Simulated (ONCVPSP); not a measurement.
# Pseudopotential generation for germanium: ONCV, LDA (Perdew-Wang 92)

Aim: build the potential from the settings below, then test how well it stands in for the atom: other configurations, scattering, ghost states and the plane-wave cutoff that it needs.

Method: ONCVPSP 4.0.1.1 (patched build), LDA (Perdew-Wang 92), scalar-relativistic.

## 1. Starting point

The settings as typed:

| Quantity | Value |
| --- | --- |
| element | germanium (Ge, Z = 32) |
| type | optimised norm-conserving Vanderbilt (ONCV) |
| frozen core | [Ar] |
| valence charge | 14 |
| reference configuration | 3d10 4s2 4p2 |
| partial waves | 4s: rc 1.80 bohr, ncon 3, nbas 8, qcut 4.5 1/bohr, 2 projectors, debl 1.2 Ha; 4p: rc 2.00 bohr, ncon 3, nbas 6, qcut 4.2 1/bohr, 2 projectors, debl 1.7 Ha; 3d: rc 0.75 bohr, ncon 4, nbas 9, qcut 19 1/bohr, 2 projectors, debl 0.4 Ha |
| local potential | polynomial inside 0.55 bohr (lpopt 5, dvloc0 0 Ha) |
| core correction | Teter function, fcfact 5.5, rcfact 1.15 |

The outer shells as boxes (Hund's rule for the drawing; the calculation is spin-unpolarised):

```
[Ar] core
3d [↑↓][↑↓][↑↓][↑↓][↑↓]
4s [↑↓]
4p [↑ ][↑ ][  ]
```

An earlier all-electron run gives the scale for the radii.

All-electron outer shells of the reference configuration (LDA (PZ), scalar-relativistic, ld1.x):

| shell | level (eV) | outermost node (bohr) | outermost maximum (bohr) |
| --- | --- | --- | --- |
| 3s | -167.73 | 0.26 | 0.54 |
| 3p | -115.38 | 0.23 | 0.54 |
| 3d | -29.55 | – | 0.50 |
| 4s | -11.95 | 0.77 | 1.73 |
| 4p | -4.05 | 0.82 | 2.19 |

## 2. Generating the potential

Contents of Ge.dat:

```
# ATOM AND REFERENCE CONFIGURATION
# atsym  z   nc   nv     iexc    psfile
  Ge 32.00    5    3  -001012      upf
#
#   n    l    f
    1    0    2.00
    2    0    2.00
    2    1    6.00
    3    0    2.00
    3    1    6.00
    3    2   10.00
    4    0    2.00
    4    1    2.00
#
# PSEUDOPOTENTIAL AND OPTIMIZATION
# lmax
    2
#
#   l,   rc,      ep,       ncon, nbas, qcut
    0    1.80    0.00    3    8    4.50
    1    2.00    0.00    3    6    4.20
    2    0.75    0.00    4    9   19.00
#
# LOCAL POTENTIAL
# lloc, lpopt,  rc(5),   dvloc0
    4    5    0.55    0.00
#
# VANDERBILT-KLEINMAN-BYLANDER PROJECTORs
# l, nproj, debl
    0    2    1.20
    1    2    1.70
    2    2    0.40
#
# MODEL CORE CHARGE
# icmod, fcfact, rcfact
    3    5.50    1.15
#
# LOG DERIVATIVE ANALYSIS
# epsh1, epsh2, depsh
   -3.00    5.00    0.02
#
# OUTPUT GRID
# rlmax, drl
    6.00    0.01
#
# TEST CONFIGURATIONS
# ncnf
    4
# nvcnf
#   n    l    f
    3
    3    2   10.00
    4    0    2.00
    4    1    1.00
#
    3
    3    2   10.00
    4    0    2.00
    4    1    0.00
#
    3
    3    2   10.00
    4    0    1.00
    4    1    0.00
#
    3
    3    2   10.00
    4    0    0.00
    4    1    4.00
#
```

The run is started by

```
$ oncvpsp.x < Ge.dat > Ge.out
```

Output in Ge.out (without the consistency checks and plot data):

```text
ONCVPSP  (Optimized Norm-Conservinng Vanderbilt PSeudopotential)
scalar-relativistic version 4.0.1.1, modified

#   n    l    f        energy (Ha)
    1    0    2.00    -4.0208007E+02
    2    0    2.00    -5.0326278E+01
    2    1    6.00    -4.4027711E+01
    3    0    2.00    -6.1642947E+00
    3    1    6.00    -4.2403417E+00
    3    2   10.00    -1.0862891E+00
    4    0    2.00    -4.3899520E-01
    4    1    2.00    -1.4871438E-01

Reference configufation results
  iterations    27
  all-electron total energy (Ha)   -2.09589946D+03

Begin loop to  construct optimized pseudo wave functions
and semi-local pseudopoentials for all angular momenta

   Wellstate for l =  0  n =  5
     eigenvalue =   0.7610
     asymptotic potential =   1.2610
     half-point radius =  3.5027

Calculating optimized projector #   1

 for l=   0

    Fraction of norm inside rc  0.399248
    Optimizing pswf for qcut=   4.49 a_B^-1,  ecut=  10.10 Ha
    Residual kinetic energy error=  1.15D-04 Ha

    Energy error per electron        Cutoff
         Ha          eV             Ha
         0.01000     0.27211        5.61
         0.00100     0.02721        8.03
         0.00010     0.00272       10.86
         0.00001     0.00027       55.51

Calculating optimized projector #   2

 for l=   0

    Fraction of norm inside rc  0.190207
    Optimizing pswf for qcut=   4.49 a_B^-1,  ecut=  10.10 Ha
    Residual kinetic energy error=  2.34D-04 Ha

    Energy error per electron        Cutoff
         Ha          eV             Ha
         0.01000     0.27211        6.36
         0.00100     0.02721        8.63
         0.00010     0.00272       12.81
         0.00001     0.00027       40.62

   Wellstate for l =  1  n =  6
     eigenvalue =   1.5513
     asymptotic potential =   2.0513
     half-point radius =  4.7462

Calculating optimized projector #   1

 for l=   1

    Fraction of norm inside rc  0.254345
    Optimizing pswf for qcut=   4.21 a_B^-1,  ecut=   8.84 Ha
    Residual kinetic energy error=  9.85D-05 Ha

    Energy error per electron        Cutoff
         Ha          eV             Ha
         0.01000     0.27211        1.86
         0.00100     0.02721        5.35
         0.00010     0.00272        9.12
         0.00001     0.00027       26.64

Calculating optimized projector #   2

 for l=   1

    Fraction of norm inside rc  0.125416
    Optimizing pswf for qcut=   4.21 a_B^-1,  ecut=   8.84 Ha
    Residual kinetic energy error=  6.32D-04 Ha

    Energy error per electron        Cutoff
         Ha          eV             Ha
         0.01000     0.27211        4.07
         0.00100     0.02721        8.20
         0.00010     0.00272       15.93
         0.00001     0.00027       29.94

WARNING wellstate: negative energy specified for n= 4 l=  2
WARNING scattering state with energy  0.25000000
WARNING will be used for the first projector

   Wellstate for l =  2  n =  4
     eigenvalue =   0.2500
     asymptotic potential =   0.7500
     half-point radius =  6.3990

Calculating optimized projector #   1

 for l=   2

    Fraction of norm inside rc  0.605909
    Optimizing pswf for qcut=  18.98 a_B^-1,  ecut= 180.03 Ha
    Residual kinetic energy error=  4.38D-05 Ha

    Energy error per electron        Cutoff
         Ha          eV             Ha
         0.01000     0.27211      132.00
         0.00100     0.02721      154.37
         0.00010     0.00272      172.39
         0.00001     0.00027      410.06

Calculating optimized projector #   2

 for l=   2

    Fraction of norm inside rc  0.016245
    Optimizing pswf for qcut=  18.98 a_B^-1,  ecut= 180.03 Ha
    Residual kinetic energy error=  1.88D-06 Ha

    Energy error per electron        Cutoff
         Ha          eV             Ha
         0.01000     0.27211       87.93
         0.00100     0.02721      122.11
         0.00010     0.00272      147.88
         0.00001     0.00027      166.90

Construct Vanderbilt / Kleinmman-Bylander projectors

B matrix Hermiticity error, ll=   0
   1   2    7.9291E-05

  Orthonormal projector coefficients  1.2873E+01  7.0180E-01

B matrix Hermiticity error, ll=   1
   1   2   -6.8033E-05

  Orthonormal projector coefficients  8.7252E+00  5.0319E-01

B matrix Hermiticity error, ll=   2
   1   2    1.1164E-04

  Orthonormal projector coefficients -1.6803E+01 -5.1908E+00

Model core correction analysis
  based on d2Exc/dn_idn_j

d2excae - all-electron derivatives

   -3.243241D-02   -6.296945D-03   -3.032316D-03
   -6.296516D-03   -2.897478D-02   -2.278963D-02
   -3.032206D-03   -2.278919D-02   -2.449923D-02

d2excps - pseudofunction derivatives with no core correction

   -5.461954D-02   -7.161703D-03   -3.268243D-03
   -7.161282D-03   -3.001947D-02   -2.330365D-02
   -3.268162D-03   -2.330333D-02   -2.473509D-02

rms 2nd derivative error    7.420326E-03

rmatch, rhocmatch    0.7372   19.0662

Teter function model core charge with specified parameters

d2excps - pseudofunction derivatives with core correction

   -4.165402D-02   -6.847824D-03   -3.148395D-03
   -6.847367D-03   -2.997618D-02   -2.328687D-02
   -3.148300D-03   -2.328654D-02   -2.472851D-02

rms 2nd derivative error    3.113087E-03

Pseudoatom total energy  -93.940442

Diagnostic tests using Vanderbilt-Kleinman-Bylander pseudopotentials
  1 or more projectors used as specified by nproj input data

   l    rcore       rmatch      e in        delta e   norm test  slope test

   0   1.8083582   1.8632638  -0.4389952   0.0000259   1.0000477   1.0004561
   0   1.8083582   1.8632638   0.7610048   0.0000547   1.0001745   1.0001745

   1   2.0019357   2.0627188  -0.1487144   0.0000110   1.0000470   0.9995429
   1   2.0019357   2.0627188   1.5512856   0.0000103   1.0001848   1.0001848

   2   0.7505529   0.7733413  -1.0862891  -0.0000251   1.0002368   1.0002370
   2   0.7505529   0.7733413   0.2500000  -0.0000497   1.0004650   1.0004650

 Testing for bound ghosts
   n   l    E NL Schr. Eq   E Basis Diag.   E Cutoff

       0                      -18.845668     79.76  WARNING - GHOST(-)
   1   0       -0.438969       -0.435161     79.76

       1                       -2.881043     38.08  WARNING - GHOST(-)
   2   1       -0.148703       -0.135148     38.08

   3   2       -1.086314       -1.061293    786.08

 Testing for highly-localized positive-energy ghosts
       l    <radius>/rc     E Basis Diag.   E Cutoff

       0        0.953267        5.828596     79.76  WARNING - GHOST(+)

Test configuration 0

   n   l     f        eae           eps        diff
   1   0  2.0000 -402.08006791
   2   0  2.0000  -50.32627815
   2   1  6.0000  -44.02771123
   3   0  2.0000   -6.16429471
   3   1  6.0000   -4.24034169
   3   2 10.0000   -1.08628908   -1.08631419   -2.51D-05
   4   0  2.0000   -0.43899520   -0.43896930    2.59D-05
   4   1  2.0000   -0.14871438   -0.14870337    1.10D-05

    Total energies and differences
      AE_ref= -2.09589946D+03  AE_tst= -2.09589946D+03  dif=  0.00D+00
      PS_ref= -9.39404423D+01  PS_tst= -9.39404423D+01  dif= -8.53D-14
      PSP excitation error=  8.53D-14

Test configuration 1

   n   l     f        eae           eps        diff
   1   0  2.0000 -402.41701054
   2   0  2.0000  -50.66024650
   2   1  6.0000  -44.36208384
   3   0  2.0000   -6.49803710
   3   1  6.0000   -4.57407500
   3   2 10.0000   -1.41913436   -1.41746481    1.67D-03
   4   0  2.0000   -0.74021131   -0.74017550    3.58D-05
   4   1  1.0000   -0.42146137   -0.42146160   -2.30D-07

    Total energies and differences
      AE_ref= -2.09589946D+03  AE_tst= -2.09561905D+03  dif=  2.80D-01
      PS_ref= -9.39404423D+01  PS_tst= -9.36599996D+01  dif=  2.80D-01
      PSP excitation error= -3.02D-05

Test configuration 2

   n   l     f        eae           eps        diff
   1   0  2.0000 -402.82842097
   2   0  2.0000  -51.06508515
   2   1  6.0000  -44.76777488
   3   0  2.0000   -6.90192104
   3   1  6.0000   -4.97785661
   3   2 10.0000   -1.82088312   -1.81594099    4.94D-03
   4   0  2.0000   -1.08894223   -1.08889792    4.43D-05

    Total energies and differences
      AE_ref= -2.09589946D+03  AE_tst= -2.09504172D+03  dif=  8.58D-01
      PS_ref= -9.39404423D+01  PS_tst= -9.30825740D+01  dif=  8.58D-01
      PSP excitation error= -1.29D-04

Test configuration 3

   n   l     f        eae           eps        diff
   1   0  2.0000 -403.35892087
   2   0  2.0000  -51.58296644
   2   1  6.0000  -45.28677520
   3   0  2.0000   -7.41979906
   3   1  6.0000   -5.49515852
   3   2 10.0000   -2.33293259   -2.32246872    1.05D-02
   4   0  1.0000   -1.50292907   -1.50256943    3.60D-04

    Total energies and differences
      AE_ref= -2.09589946D+03  AE_tst= -2.09374760D+03  dif=  2.15D+00
      PS_ref= -9.39404423D+01  PS_tst= -9.17884686D+01  dif=  2.15D+00
      PSP excitation error= -1.08D-04

Test configuration 4

   n   l     f        eae           eps        diff
   1   0  2.0000 -402.20655364
   2   0  2.0000  -50.44831893
   2   1  6.0000  -44.14956232
   3   0  2.0000   -6.28990397
   3   1  6.0000   -4.36549055
   3   2 10.0000   -1.20805880   -1.20701870    1.04D-03
   4   1  4.0000   -0.19593250   -0.19587890    5.36D-05

    Total energies and differences
      AE_ref= -2.09589946D+03  AE_tst= -2.09529809D+03  dif=  6.01D-01
      PS_ref= -9.39404423D+01  PS_tst= -9.33390777D+01  dif=  6.01D-01
      PSP excitation error=  6.30D-06
```

Run time: 5.7 s. Hardware: 1 thread of Neoverse-N1, shared host.

The projector energies used in the d channel were -1.086, 0.250 Ha; the program set a typed value aside.

All-electron and pseudo partial waves u(r) = r·R(r), from the program's wave files:

| r (bohr) | 4p AE | 4p PS |
| --- | --- | --- |
| 0.100 | 0.1496 | 0.0028 |
| 0.200 | 0.0460 | 0.0112 |
| 0.300 | -0.1302 | 0.0255 |
| 0.400 | -0.2329 | 0.0456 |
| 0.500 | -0.2474 | 0.0716 |
| 0.600 | -0.1998 | 0.1030 |
| 0.700 | -0.1177 | 0.1394 |
| 0.800 | -0.0212 | 0.1799 |
| 0.900 | 0.0776 | 0.2236 |
| 1.000 | 0.1716 | 0.2695 |
| 1.100 | 0.2573 | 0.3166 |
| 1.200 | 0.3329 | 0.3639 |
| 1.300 | 0.3982 | 0.4102 |
| 1.400 | 0.4533 | 0.4544 |
| 1.500 | 0.4989 | 0.4952 |
| 1.600 | 0.5357 | 0.5314 |
| 1.700 | 0.5648 | 0.5617 |
| 1.800 | 0.5868 | 0.5855 |
| 1.900 | 0.6026 | 0.6024 |
| 2.000 | 0.6131 | 0.6130 |
| 2.100 | 0.6188 | 0.6188 |
| 2.200 | 0.6206 | 0.6205 |
| 2.300 | 0.6188 | 0.6188 |
| 2.400 | 0.6142 | 0.6141 |
| 2.500 | 0.6070 | 0.6070 |
| 2.600 | 0.5978 | 0.5978 |

Densities times 4π (e/bohr³); a dash where the program caps the true core:

| r (bohr) | pseudo valence | true core | model core |
| --- | --- | --- | --- |
| 0.100 | 3.998 | – | 100.3 |
| 0.300 | 81 | 166.8 | 70.24 |
| 0.500 | 58.8 | 60.1 | 33.52 |
| 0.700 | 22.42 | 23.62 | 10.2 |
| 0.900 | 9.28 | 6.976 | 1.694 |
| 1.100 | 4.174 | 1.875 | 0.09444 |
| 1.300 | 2.167 | 0.4896 | 0.0003907 |
| 1.500 | 1.319 | 0.1274 | 0.001387 |
| 1.700 | 0.8956 | 0.03326 | 7.03e-07 |
| 1.900 | 0.6357 | 0.008777 | 8.931e-05 |
| 2.100 | 0.4591 | 0.002338 | 6.062e-07 |
| 2.300 | 0.3342 | 0.00063 | 1.044e-05 |
| 2.500 | 0.2441 | 0.0001712 | 4.58e-07 |

## 3. Transferability, from the output's test configurations

Energies count from the reference configuration 3d10 4s2 4p2; the error is all-electron less pseudo.

| valence configuration | charge | ΔE all-electron (eV) | error AE − PS (meV) |
| --- | --- | --- | --- |
| 3d10 4s2 4p1 | +1 | 7.630 | -0.8 |
| 3d10 4s2 4p0 | +2 | 23.340 | -3.5 |
| 3d10 4s1 4p0 | +3 | 58.555 | -2.9 |
| 3d10 4s0 4p4 | 0 | 16.364 | +0.2 |

## 4. Logarithmic derivatives

Taken from the files of the generation run. The phase is arctan(r·R′/R) of the radial function R, unwrapped, with energies in Ha. A pole is an energy at which the radial function vanishes at the test radius. The pseudo phase is shifted by a multiple of π to meet the all-electron one at the reference energy. Levels narrower than the energy grid can be missing from the poles. The last column is the largest difference on the grid between −0.5 and +0.5 Ha.

```tsv
channel	radius (bohr)	reference (Ha)	poles AE	poles PS	window around the reference with phases within 0.05 rad (Ha)	largest difference near zero (rad)
s	1.83	-0.44	1.63	1.63	below 3.7	0.000
p	2.03	-0.15	1.67	-2.88, 1.67	-2.9 to 3.8	0.000
d	0.76	-1.09	3.39	3.39	the whole range	0.000
```

Phases (rad) along the scan:

| E (Ha) | p AE | p PS | s AE | s PS |
| --- | --- | --- | --- | --- |
| -2.98 | 1.291 | 4.416 | 1.198 | 1.196 |
| -2.54 | 1.253 | 1.254 | 1.130 | 1.129 |
| -2.10 | 1.198 | 1.198 | 1.021 | 1.020 |
| -1.66 | 1.111 | 1.111 | 0.820 | 0.819 |
| -1.22 | 0.951 | 0.951 | 0.387 | 0.387 |
| -0.78 | 0.585 | 0.584 | -0.389 | -0.389 |
| -0.34 | -0.268 | -0.268 | -0.977 | -0.976 |
| 0.10 | -1.001 | -1.001 | -1.250 | -1.250 |
| 0.54 | -1.299 | -1.299 | -1.393 | -1.393 |
| 0.98 | -1.442 | -1.442 | -1.481 | -1.481 |
| 1.42 | -1.531 | -1.531 | -1.545 | -1.545 |
| 1.86 | -1.599 | -1.599 | -1.597 | -1.598 |
| 2.30 | -1.662 | -1.662 | -1.645 | -1.647 |
| 2.74 | -1.733 | -1.734 | -1.696 | -1.700 |
| 3.18 | -1.834 | -1.840 | -1.756 | -1.769 |
| 3.62 | -2.026 | -2.054 | -1.838 | -1.879 |
| 4.06 | -2.564 | -2.735 | -1.973 | -2.137 |
| 4.50 | -3.731 | -3.940 | -2.252 | -3.202 |
| 4.94 | -4.256 | -4.350 | -2.950 | -4.299 |

## 5. Plane-wave cutoff and ghosts

From the same output: the cutoffs (Ha) at which the residual kinetic energy of the hardest occupied pseudo-wave falls to 1 and 0.1 mHa per electron are 154 Ha and 172 Ha.

The program's own ghost test: GHOST(-) flagged for s at -512.8 eV, p at -78.4 eV; GHOST(+) flagged for s at 158.6 eV.

Cutoff (Ha) at which the first wave of each channel reaches a given error (Ha per electron):

| error | s | p | d |
| --- | --- | --- | --- |
| 1.0e-02 | 5.6 | 1.9 | 132.0 |
| 3.2e-03 | 6.9 | 2.6 | 144.0 |
| 1.0e-03 | 8.0 | 5.3 | 154.4 |
| 3.2e-04 | 9.1 | 7.2 | 162.6 |
| 1.0e-04 | 10.9 | 9.1 | 172.4 |
| 3.2e-05 | 25.0 | 17.1 | 202.3 |
| 1.0e-05 | 55.5 | 26.6 | 410.1 |

## 6. Outcome

| quantity | value |
| --- | --- |
| cutoffs for 1 and 0.1 mHa per electron, occupied waves | 154 Ha and 172 Ha |
| bound ghosts | s at -512.82 eV, p at -78.40 eV |
| GHOST(+) flags | s at 159 eV |
| largest test error (AE − PS) | -3.5 meV, for 3d10 4s2 4p0 |
| largest phase difference near zero energy, channels read | 0.000 rad |
| rms error of d²Exc/dn², without and with the model core | 7.42 and 3.11 mHa |
| projector energies reset by the program | d: -1.086, 0.250 Ha |

**Reading.** A bound ghost (s, p) makes it unfit for use: electrons can fall into a state that the atom doesn't have. By total energies transferability is very good: the largest error is 3.5 meV on 23.3 eV, for 3d10 4s2 4p0. Atomic tests can pass in spite of a ghost, since they solve only for the levels asked. It counts as very hard, with 154 Ha needed at the looser tolerance. At the looser tolerance the 3d wave is the slowest; 4s needs 8 Ha. Near zero energy the phases of the channels with partial waves agree within 0.001 rad. The pseudo curves have a pole with no partner nearby in the atom's: p at -2.88 Ha. The program also flags highly localised states, GHOST(+) (s). All of this concerns the isolated atom, not yet a solid.
